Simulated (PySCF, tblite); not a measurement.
# C₅H₉FGaN: geometry, infrared bands and NMR shifts

Aim: predict the infrared bands and NMR shifts of C₅H₉FGaN (`C=C1CC[N]([GaH][F])C1`).

Programs: tblite 0.8.0 and PySCF 2.14.0, with density-fitted response routines of our own. Each step states its level of theory. These are calculated values for one molecule in the gas phase, unless marked as measured. Atoms are numbered from 0 throughout.

## Step 1: The molecule as given

17 atoms, charge 0, multiplicity 1; geometry from: force field or distance geometry start.

Bonds of the start (Å): C0–C1 1.32, C1–C2 1.48, C2–C3 1.48, C3–N4 1.46, N4–Ga5 2.02, Ga5–F6 1.95, N4–C7 1.48, C7–C1 1.52, C0–H8 1.09, C0–H9 1.07, C2–H10 1.11, C2–H11 1.12, C3–H12 1.13, C3–H13 1.11, Ga5–H14 1.68, C7–H15 1.11, C7–H16 1.09.

## Step 2: Geometry optimisation with GFN2-xTB

The job: settings as JSON, then the geometry in Å.

```
{"job": {"kind": "relax", "xc": "GFN2-xTB", "basis": "xTB"}, "charge": 0, "multiplicity": 1}
C     -0.257100     2.057500     0.072000
C     -0.349500     0.750500     0.253200
C     -1.291300    -0.185800    -0.401600
C     -0.963000    -1.478400     0.233300
N      0.483700    -1.360600     0.422800
Ga     1.534000    -0.571400    -1.109900
F      3.241400    -1.240000    -0.437100
C      0.504800    -0.097900     1.186500
H     -0.918900     2.583100    -0.616600
H      0.470800     2.611900     0.627800
H     -1.042200    -0.236700    -1.485100
H     -2.360300     0.105600    -0.234700
H     -1.433200    -1.493600     1.264900
H     -1.229800    -2.380100    -0.352600
H      2.066500     1.009500    -0.886500
H     -0.005800    -0.282400     2.158800
H      1.542800     0.220700     1.243200
```

Run with:

```
$ OMP_NUM_THREADS=1 python probes_run.py task.json out
```

One launch serves the whole session: the jobs run in the order shown.

Output:

```text
step      E/eV     max force
  0    -656.76857    2.501
  1    -657.01478    2.156
  2    -657.23250    1.316
  3    -657.34569    0.986
  4    -657.40697    1.150
  5    -657.48709    0.871
  6    -657.55229    0.987
  7    -657.63861    0.835
  8    -657.67550    0.719
  9    -657.72103    0.599
 10    -657.76299    0.724
 11    -657.81819    0.763
 12    -657.85278    0.546
 13    -657.87739    0.367
 14    -657.90176    0.457
 15    -657.92844    0.513
 16    -657.95350    0.525
 17    -657.97704    0.354
 18    -657.99760    0.419
 19    -658.01434    0.314
 20    -658.02710    0.282
 21    -658.03768    0.305
 22    -658.04871    0.429
 23    -658.05909    0.362
 24    -658.06656    0.198
 25    -658.07162    0.211
 26    -658.07616    0.255
 27    -658.08144    0.294
 28    -658.08733    0.252
 29    -658.09230    0.169
 30    -658.09654    0.191
 31    -658.09975    0.198
 32    -658.10298    0.104
 33    -658.10468    0.119
 34    -658.10695    0.138
 35    -658.10884    0.169
 36    -658.11052    0.109
 37    -658.11158    0.074
 38    -658.11243    0.072
 39    -658.11340    0.119
 40    -658.11438    0.102
 41    -658.11508    0.079
 42    -658.11554    0.047
 43    -658.11595    0.079
 44    -658.11639    0.088
 45    -658.11680    0.054
 46    -658.11710    0.042
 47    -658.11735    0.043
 48    -658.11763    0.066
 49    -658.11799    0.066
 50    -658.11843    0.057
 51    -658.11899    0.067
 52    -658.11973    0.076
 53    -658.12070    0.099
 54    -658.12191    0.103
 55    -658.12342    0.106
 56    -658.12546    0.152
 57    -658.12828    0.182
 58    -658.13141    0.170
 59    -658.13375    0.106
 60    -658.13544    0.098
 61    -658.13694    0.113
 62    -658.13843    0.126
 63    -658.14005    0.149
 64    -658.14178    0.128
 65    -658.14380    0.112
 66    -658.14491    0.108
 67    -658.14613    0.071
 68    -658.14684    0.063
 69    -658.14737    0.071
 70    -658.14813    0.078
 71    -658.14902    0.082
 72    -658.14968    0.053
 73    -658.15004    0.045
 74    -658.15027    0.061
 75    -658.15051    0.042
 76    -658.15073    0.036
 77    -658.15094    0.032
 78    -658.15114    0.037
 79    -658.15137    0.056
 80    -658.15159    0.051
 81    -658.15179    0.050
 82    -658.15194    0.033
 83    -658.15208    0.028
 84    -658.15221    0.027
 85    -658.15231    0.022
 86    -658.15238    0.022
 87    -658.15248    0.026
 88    -658.15262    0.030
 89    -658.15281    0.036
 90    -658.15299    0.026
 91    -658.15312    0.029
 92    -658.15324    0.029
 93    -658.15339    0.033
 94    -658.15367    0.042
 95    -658.15422    0.059
 96    -658.15530    0.106
 97    -658.15712    0.201
 98    -658.16015    0.273
 99    -658.16729    0.323
100    -658.17499    0.370
101    -658.17573    0.437
102    -658.18890    0.350
103    -658.20059    0.195
104    -658.21316    0.243
105    -658.21916    0.424
106    -658.23150    0.272
107    -658.23958    0.214
108    -658.25275    0.194
109    -658.26108    0.254
110    -658.27151    0.205
111    -658.27853    0.226
112    -658.28472    0.145
113    -658.28909    0.278
114    -658.29219    0.219
115    -658.29594    0.160
116    -658.30206    0.134
117    -658.30833    0.168
118    -658.31187    0.130
119    -658.31531    0.145
120    -658.31806    0.121
121    -658.32008    0.076
122    -658.32156    0.081
123    -658.32296    0.076
124    -658.32424    0.091
125    -658.32546    0.086
126    -658.32655    0.069
127    -658.32770    0.065
128    -658.32829    0.055
129    -658.32900    0.053
130    -658.32959    0.054
131    -658.33002    0.053
132    -658.33052    0.046
133    -658.33101    0.040
134    -658.33145    0.038
135    -658.33171    0.024
136    -658.33182    0.024
137    -658.33188    0.016
138    -658.33192    0.012
139    -658.33197    0.017
140    -658.33201    0.018
141    -658.33205    0.017
142    -658.33208    0.012
143    -658.33209    0.008
```

Along the way: (not every step is listed)

```
step  energy from step 0 (eV)  largest force (eV/Å)
   0                   0.0000                2.5014
   1                  -0.2462                2.1564
   2                  -0.4639                1.3165
   3                  -0.5771                0.9865
   4                  -0.6384                1.1500
   5                  -0.7185                0.8705
   6                  -0.7837                0.9867
   7                  -0.8700                0.8346
   8                  -0.9069                0.7187
  21                  -1.2691                0.3051
  34                  -1.3384                0.1382
  47                  -1.3488                0.0434
  60                  -1.3669                0.0977
  73                  -1.3815                0.0453
  86                  -1.3838                0.0216
  99                  -1.3987                0.3231
 112                  -1.5162                0.1453
 125                  -1.5569                0.0855
 138                  -1.5634                0.0124
 139                  -1.5634                0.0172
 140                  -1.5634                0.0177
 141                  -1.5635                0.0169
 142                  -1.5635                0.0118
 143                  -1.5635                0.0083
```

Close pairs (by a distance rule), those that changed most:

```
   bond  before (Å)  after (Å)  change (Å)
 Ga5–F6       1.953      1.745      -0.208
 N4–Ga5       2.019      1.864      -0.155
Ga5–H14       1.683      1.541      -0.142
  C2–C3       1.477      1.533      +0.056
 C3–H12       1.134      1.098      -0.036
 C2–H11       1.121      1.089      -0.032
  C1–C2       1.481      1.506      +0.026
 C2–H10       1.113      1.097      -0.016
```

The final coordinates are the input of the step that follows.

## Step 3: Vibrational analysis with GFN2-xTB

The job: settings as JSON, then the geometry in Å.

```
{"job": {"kind": "ir", "xc": "GFN2-xTB", "basis": "xTB"}, "charge": 0, "multiplicity": 1}
C     -0.964032     2.282030     0.458858
C     -0.604492     1.014466     0.383325
C     -1.284742    -0.073411    -0.405984
C     -0.623763    -1.347675     0.132166
N      0.727403    -0.940754     0.491275
Ga     2.148647    -1.230570    -0.679602
F      2.075422    -2.610833    -1.744824
C      0.576106     0.384463     1.084141
H     -1.831497     2.656165    -0.057036
H     -0.406246     2.994984     1.041600
H     -1.049590     0.045722    -1.470542
H     -2.366963    -0.066028    -0.285605
H     -1.147430    -1.688706     1.034591
H     -0.600548    -2.169020    -0.591575
H      3.496310    -0.487462    -0.599627
H      0.351046     0.277462     2.156135
H      1.497371     0.971197     0.991181
```

Output:

```text
mode    cm-1     km/mol
  1      40.9      1.58
  2      62.7      6.55
  3      79.8      5.38
  4     102.1      5.66
  5     203.6      9.17
  6     285.1      6.69
  7     306.0     46.01
  8     351.3      4.79
  9     385.6     30.69
 10     418.3      6.05
 11     472.1     15.45
 12     481.8    165.35
 13     571.8      0.35
 14     673.7     10.53
 15     684.9      5.33
 16     840.7      4.48
 17     890.2     16.93
 18     894.5      7.36
 19     938.3      1.24
 20     963.0     18.63
 21     984.2     13.81
 22    1008.8     13.50
 23    1038.0      1.31
 24    1122.5     18.73
 25    1133.7      5.65
 26    1149.7      7.53
 27    1209.9      3.40
 28    1229.3      9.61
 29    1256.0      5.25
 30    1272.0      3.40
 31    1293.6     23.90
 32    1412.6      0.25
 33    1445.3      4.22
 34    1451.4      3.39
 35    1467.5      1.57
 36    1695.2    404.62
 37    1742.7     18.88
 38    2848.4     47.31
 39    2890.2     50.72
 40    2901.0     29.11
 41    2911.1     57.02
 42    2927.8     27.93
 43    3005.2     26.67
 44    3107.2     19.42
 45    3131.2     34.86
```

Which atoms move in the most intense modes:

```
cm⁻¹  km/mol                        atoms
 306    46.0           H14 72 %, Ga5 14 %
 386    30.7                      N4 54 %
 482   165.3  H14 64 %, Ga5 15 %, F6 14 %
1695   404.6                     H14 98 %
2848    47.3                     H15 87 %
2890    50.7                     H12 83 %
2911    57.0                     H10 83 %
3131    34.9             H8 48 %, H9 43 %
```

## Step 4: NMR shieldings: PBE0/pcSseg-1

Settings changed since step 3:

```diff
@@ -1,2 +1,2 @@
-{"job": {"kind": "ir", "xc": "GFN2-xTB", "basis": "xTB"}, "charge": 0, "multiplicity": 1}
+{"job": {"kind": "nmr", "xc": "PBE0", "basis": "pcSseg-1"}, "charge": 0, "multiplicity": 1}
 C     -0.964032     2.282030     0.458858
```

Level: GIAO PBE0/pcSseg-1 NMR shielding, non-relativistic, gas phase.

Output:

```text
coarse grid: 65984 points
cycle   1  E = -2274.3669519860  dE =  3.927e-01  |g| = 1.185e+00  |ddm| = 3.932e+00
cycle   2  E = -2274.0775968219  dE =  2.894e-01  |g| = 1.812e+00  |ddm| = 1.654e+00
cycle   3  E = -2274.5228947586  dE = -4.453e-01  |g| = 2.469e-01  |ddm| = 1.152e+00
cycle   4  E = -2274.5320459285  dE = -9.151e-03  |g| = 7.250e-02  |ddm| = 1.725e-01
cycle   5  E = -2274.5326718124  dE = -6.259e-04  |g| = 1.125e-02  |ddm| = 5.132e-02
cycle   6  E = -2274.5326880946  dE = -1.628e-05  |g| = 6.738e-03  |ddm| = 1.511e-02
cycle   7  E = -2274.5326989298  dE = -1.084e-05  |g| = 1.534e-03  |ddm| = 6.746e-03
cycle   8  E = -2274.5326993709  dE = -4.412e-07  |g| = 4.853e-04  |ddm| = 1.521e-03
final grid: 140280 points
cycle   9  E = -2274.5326596973  dE = -7.672e-09  |g| = 7.727e-04  |ddm| = 2.361e-03
cycle  10  E = -2274.5326594311  dE =  2.661e-07  |g| = 1.349e-03  |ddm| = 1.872e-03
cycle  11  E = -2274.5326598303  dE = -3.991e-07  |g| = 1.365e-04  |ddm| = 1.177e-03
cycle  12  E = -2274.5326598347  dE = -4.434e-09  |g| = 1.349e-05  |ddm| = 1.345e-04
cycle  13  E = -2274.5326598347  dE = -2.183e-11  |g| = 8.613e-06  |ddm| = 1.826e-05
converged SCF energy = -2274.5326598347

GIAO shielding tensors (ppm)
atom      isotropic    diamagn.    paramagn.     s11        s22        s33       span
  0 C       76.301     250.169    -173.869    -33.040     95.787    166.155    199.196
  1 C       26.596     263.309    -236.713    -86.783     40.226    126.344    213.127
  2 C      143.973     247.939    -103.966    124.670    149.345    157.903     33.233
  3 C      130.934     245.402    -114.468     96.595    130.759    165.449     68.855
  4 N      147.660     329.809    -182.149     58.635    164.239    220.107    161.472
  5 Ga    1439.722    2639.983   -1200.261   1294.805   1359.686   1664.676    369.871
  6 F      332.370     476.112    -143.742    202.535    375.554    419.022    216.488
  7 C      127.176     243.811    -116.635     96.494    127.639    157.394     60.900
  8 H       26.252      30.130      -3.878     23.185     24.407     31.164      7.979
  9 H       26.346      30.222      -3.876     23.129     24.713     31.196      8.067
 10 H       29.380      30.904      -1.524     25.540     28.071     34.529      8.988
 11 H       29.103      30.379      -1.276     24.894     27.262     35.152     10.258
 12 H       28.570      29.424      -0.853     22.960     27.092     35.659     12.699
 13 H       27.650      30.081      -2.430     22.567     27.779     32.604     10.037
 14 H       26.226      27.741      -1.515     19.862     20.634     38.182     18.319
 15 H       27.700      29.079      -1.379     22.245     26.818     34.037     11.792
 16 H       27.446      31.095      -3.650     22.873     27.763     31.702      8.830
```

It took 89 s on 1 thread of Arm Neoverse N1, shared host; peak memory 0.89 GiB.

Shifts follow as δ = σ(reference) − σ, with reference shieldings (ppm) from runs at the same level and on the same kind of geometry: ¹H TMS 31.72, ¹³C TMS 186.9, ¹⁹F CFCl3 170.9, ¹⁵N NH3 267.7. The references are single molecules in the gas phase, so shifts against H2O, NH3, PH3, H3PO4 or CFCl3 are not on the usual liquid scales and can be off by tens of ppm. Atoms listed in one row are averaged.

```
   atoms                                       environment  σ (ppm)  δ (ppm)
      C1                   fully substituted alkene carbon     26.6    160.3
      C0                              terminal =CH2 carbon     76.3    110.6
      C7                       allylic sp3 CH2 bonded to N    127.2     59.7
      C3                               sp3 CH2 bonded to N    130.9     56.0
      C2                                   allylic sp3 CH2    144.0     43.0
     H14                   hydrogen on a Ga bonded to F, N    26.23     5.49
      H8                hydrogen on a terminal =CH2 carbon    26.25     5.46
      H9                hydrogen on a terminal =CH2 carbon    26.35     5.37
H15, H16        hydrogen on an allylic sp3 CH2 bonded to N    27.57     4.14
H12, H13                hydrogen on an sp3 CH2 bonded to N    28.11     3.61
H10, H11                    hydrogen on an allylic sp3 CH2    29.24     2.48
      N4  nitrogen bonded to 2 C, Ga, in a 5-membered ring    147.7    120.1
     Ga5                              Ga bonded to F, N, H     1440        –
      F6                             fluorine bonded to Ga    332.4   -161.4
```

Charges from the same density, by scheme (e):

```
atoms  Mulliken    IAO  Hirshfeld  ESP fit
   C0     -0.06  -0.35      -0.12    -0.76
   C1     -0.48   0.01       0.01     0.38
   C2     -0.12  -0.28      -0.08    -0.24
   C3      0.01  -0.15      -0.03     0.03
   N4     -0.85  -0.46      -0.20    -0.55
  Ga5      0.94   0.91       0.54     0.93
   F6     -0.50  -0.54      -0.31    -0.44
   C7      0.15  -0.16      -0.04    -0.23
```

Mayer bond orders: C0–C1 2.03, C1–C2 1.01, C2–C3 1.02, C3–N4 0.95, N4–Ga5 0.90, Ga5–F6 0.82, N4–C7 0.94, C7–C1 0.97.

Ring of atoms C1, C2, C3, N4, C7: NICS(0) -3.8, NICS(1) -3.5, NICS(1)zz -4.7 ppm (means of both faces).

Orbitals, density, ELF and potential are computed afterwards from the orbital file.

Frontier orbitals at PBE0/pcSseg-1, with the share of their density that lies nearest to each atom:

```
orbital  energy (eV)                      lies on
   HOMO        -6.76    N4 59 %; Ga5 7 %; H15 7 %
   LUMO        -0.91  Ga5 45 %; H14 18 %; F6 11 %
```

ELF in a plane through or near 6 of the atoms.

Ten even steps from ' ' (0.00) to '@' (1.00):
```
                                                        
                                                        
              ----..                                    
          ::%%@@@@@@++                                  
          ##@@@@@@@@##    --++..    ..++++              
        ..%%@@@@@@@@##  ::%%%%--    ##@@@@%%..          
          ==%%@@##**==  ..####..  ..%%@@@@@@::          
            ::::++==..::  ..::::--==##@@@@++            
        ......++++**..==::..::++##%%::--**--            
      ::++##**..==::::##==  ::++..%%++--%%%%++          
      --##%%%%==....--++..  --##++++==**@@@@**..        
      ::++%%%%++..    ....====::##--  ..++**::          
      ..--++++::    --==--**--%%**==                    
            ..    ##@@@@----==##@@@@%%..                
                  %%@@@@....::##@@@@@@--                
                  --##++      ==@@@@##                  
                                ----                    
                                                        
                                                        
                                                        
```
The map spans 12.6 Å across and 9.7 Å up, centred on the molecule. Atoms in the plane (x, y in Å): C0 (2.4, 0.6), C2 (0.6, -1.2), Ga5 (-2.4, 0.8), H9 (2.7, 1.6), H11 (1.3, -2.0), H14 (-2.7, 2.3).

log10 of the density (e/Å³) in the same plane.

Values, 10 rows by 14 columns:
```
-4.0 -4.0 -4.0 -4.0 -3.9 -4.0 -4.0 -4.0 -4.0 -4.0 -4.0 -4.0 -4.0 -4.0
-4.0 -4.0 -3.4 -2.6 -2.3 -2.7 -3.4 -3.5 -4.0 -3.9 -3.9 -4.0 -4.0 -4.0
-4.0 -3.8 -2.5 -1.4 -0.7 -1.5 -2.1 -1.8 -2.5 -2.1 -2.0 -3.0 -4.0 -4.0
-4.0 -3.5 -2.2 -0.9 -0.1 -0.8 -1.3 -0.9 -1.4 -0.6 -0.3 -1.9 -3.5 -4.0
-4.0 -3.2 -1.4 -0.6  2.5  0.0 -0.9 -0.7 -0.1  0.6  0.0 -1.6 -3.0 -4.0
-4.0 -2.5 -0.3  0.6 -0.5 -0.7 -0.8 -0.5  0.2 -0.2 -0.3 -1.5 -3.0 -4.0
-4.0 -3.1 -1.2 -0.7 -1.5 -1.0 -0.5  0.4  0.0 -1.2 -1.9 -2.6 -3.7 -4.0
-4.0 -4.0 -3.4 -2.8 -2.1 -1.0 -1.1 -0.8 -0.2 -1.2 -2.7 -4.0 -4.0 -4.0
-4.0 -4.0 -4.0 -4.0 -3.2 -2.5 -2.5 -2.3 -1.9 -2.5 -3.6 -4.0 -4.0 -4.0
-4.0 -4.0 -4.0 -4.0 -4.0 -4.0 -4.0 -4.0 -3.8 -4.0 -4.0 -4.0 -4.0 -4.0
```
The map spans 12.6 Å across and 9.7 Å up, centred on the molecule. Atoms in the plane (x, y in Å): C0 (2.4, 0.6), C2 (0.6, -1.2), Ga5 (-2.4, 0.8), H9 (2.7, 1.6), H11 (1.3, -2.0), H14 (-2.7, 2.3).

On the surface of density 0.002 e/bohr³ the electrostatic potential runs from -1.53 V near F6 to 2.29 V near Ga5.

## Step 5: What came out

| quantity | value |
| --- | --- |
| strongest single infrared mode (GFN2-xTB) | 1695 cm⁻¹, 405 km/mol |
| zero-point energy (GFN2-xTB) | 79.0 kcal/mol |
| ¹³C shifts against TMS (PBE0/pcSseg-1) | 160.3, 110.6, 59.7, 56.0, 43.0 ppm |
| ¹H shifts against TMS (PBE0/pcSseg-1, means over atoms taken as alike) | 5.49, 5.46, 5.37, 4.14, 3.61, 2.48 ppm |
| ¹⁵N shifts against NH3 (PBE0/pcSseg-1) | 120.1 ppm |
| ¹⁹F shifts against CFCl3 (PBE0/pcSseg-1) | -161.4 ppm |
| shieldings of Ga (PBE0/pcSseg-1) | Ga5 1439.7 ppm |
| surface potential, least and greatest | -1.53 V and 2.29 V |

Relaxing lowered the energy by 1.564 eV in 143 steps; the close pair that moved most is Ga5–F6, from 1.953 to 1.745 Å. All 45 modes are real, so the xTB geometry is a minimum. The strongest single mode, at 1695 cm⁻¹, moves mainly H14. GFN2-xTB is a fitted tight-binding method: band positions and strengths are rough. Its intensities can rank the bands wrongly. The most deshielded carbon is C1 (fully substituted alkene carbon), at 160.3 ppm: the olefinic region. At PBE0/pcSseg-1: The widest tensor belongs to Ga5: span 370 ppm, with a paramagnetic part of -1200 ppm. At PBE0/pcSseg-1, counted by nearest atom on the grid, the HOMO lies on N4 59 %; Ga5 7 %, the LUMO on Ga5 45 %; H14 18 %. Spin-orbit coupling is left out, which matters for shieldings and couplings at and beside the heavy atoms.
